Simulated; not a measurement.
**HfZr3S8: a trial structure relaxed**

Where does this trial cell of HfZr3S8 go when cell and atoms are let free?

Method: DFT PBE, scalar-relativistic, plane waves, PAW.

### 1 The structure to begin with

It takes space group P-3m1 (No. 164, trigonal). Conventional cell: a = 3.594 Å, b = 3.594 Å, c = 23.170 Å, α = 90.00°, β = 90.00°, γ = 120.00°. Around Zr (site symmetry 3m) lie 6 S at 2.53 Å. Zr (site symmetry -3m) is surrounded by 6 S at 2.53 Å. Hf (site symmetry -3m) has 6 S at 2.53 Å as nearest neighbours. Around S (site symmetry 3m) lie 3 Zr at 2.53 Å. Around S (site symmetry 3m) lie 3 Hf at 2.53 Å.

Structure file:

```xyz
12
Lattice="3.5944 0.0000 0.0000 -1.7972 3.1128 0.0000 0.0000 0.0000 23.1704" Properties=species:S:1:pos:R:3 pbc="T T T"
Zr    0.0000    0.0000   17.3778
Zr    0.0000    0.0000    5.7926
Zr    0.0000    0.0000   11.5852
Hf    0.0000    0.0000    0.0000
S     0.0000    2.0752   18.8213
S     0.0000    2.0752    1.4435
S     0.0000    2.0752    7.2361
S     0.0000    2.0752   13.0287
S     1.7972    1.0376   21.7269
S     1.7972    1.0376    4.3491
S     1.7972    1.0376   10.1417
S     1.7972    1.0376   15.9343
```

The start is an ordering of an alloy on its end members' structure types: elements ordered on the sites of the ZrS2 type, Hf/Zr on Zr (P-3m1, No. 164).

### 2 The guess as it stands, on a coarse mesh

Contents of input.yaml:

```yaml
crystal:
  lattice:
    - [3.59438526, 0.0, 0.0]
    - [-1.79719263, 3.11282895, 0.0]
    - [0.0, 0.0, 23.17042393]
  atoms:
    - { symbol: Zr, position: [0.0, 0.0, 0.75] }
    - { symbol: Zr, position: [0.0, 0.0, 0.25] }
    - { symbol: Zr, position: [0.0, 0.0, 0.5] }
    - { symbol: Hf, position: [0.0, 0.0, 0.0] }
    - { symbol: S, position: [0.33333333, 0.66666667, 0.8123] }
    - { symbol: S, position: [0.33333333, 0.66666667, 0.0623] }
    - { symbol: S, position: [0.33333333, 0.66666667, 0.3123] }
    - { symbol: S, position: [0.33333333, 0.66666667, 0.5623] }
    - { symbol: S, position: [0.66666667, 0.33333333, 0.9377] }
    - { symbol: S, position: [0.66666667, 0.33333333, 0.1877] }
    - { symbol: S, position: [0.66666667, 0.33333333, 0.4377] }
    - { symbol: S, position: [0.66666667, 0.33333333, 0.6877] }
basis:
  ecutwfc: 420
kpoints:
  mp_grid: { grid: [6, 6, 1] }
hamiltonian:
  xc: pbe
scf:
  occupations: { method: gaussian, width: 0.1 }
  lower_state_search: "off"
output:
  forces: true
  stress: true
  eigenvalues: true
```

On the command line:

```bash
$ dft run input.yaml --threads 1 --pin off --max-ram 2560MiB --backend cpu --events-out ev --progress --plain --runs-dir out
```

The program printed (excerpt; [...] marks lines left out):

```text
[...]
SCF converged after 8 iterations
Free energy (F): -35507.715239 eV
[...]
E sigma→0 (E₀):  -35507.715239 eV
Fermi energy:    8.612086 eV
[...]
--- Forces (eV/Å), atoms counted from 1 ---
  atom   1  Zr     0.00000000    -0.00000000    -0.00051977
  atom   2  Zr     0.00000000     0.00000000     0.00051977
  atom   3  Zr     0.00000000    -0.00000000     0.00000000
  atom   4  Hf     0.00000000     0.00000000     0.00000000
  atom   5  S     -0.00000000     0.00000000     0.44035940
  atom   6  S      0.00000000     0.00000000     0.22580664
  atom   7  S      0.00000000     0.00000000     0.44919211
  atom   8  S      0.00000000     0.00000000     0.44867667
[...]
--- Stress (GPa, compression-positive) ---
        6.149992       0.000000       0.000000
        0.000000       6.149992      -0.000000
        0.000000      -0.000000       5.143075
  P = ⅓ Tr σ = 5.8144 GPa (58.144 kbar)
--- Band table (eV; the first three rows and the last of 7) ---
[...]
```

Run time: 10 s. Hardware: 1 thread of Intel Xeon Platinum 8259CL at 2.50GHz (Skylake/Cascade Lake), shared host; peak memory 0.58 GiB.

From the probe: pressure 5.8 GPa, largest force 0.45 eV/Å, gap on this mesh 0.79 eV. A guess like this is first relaxed loosely on the coarse mesh.

[end of part 1 of 3]
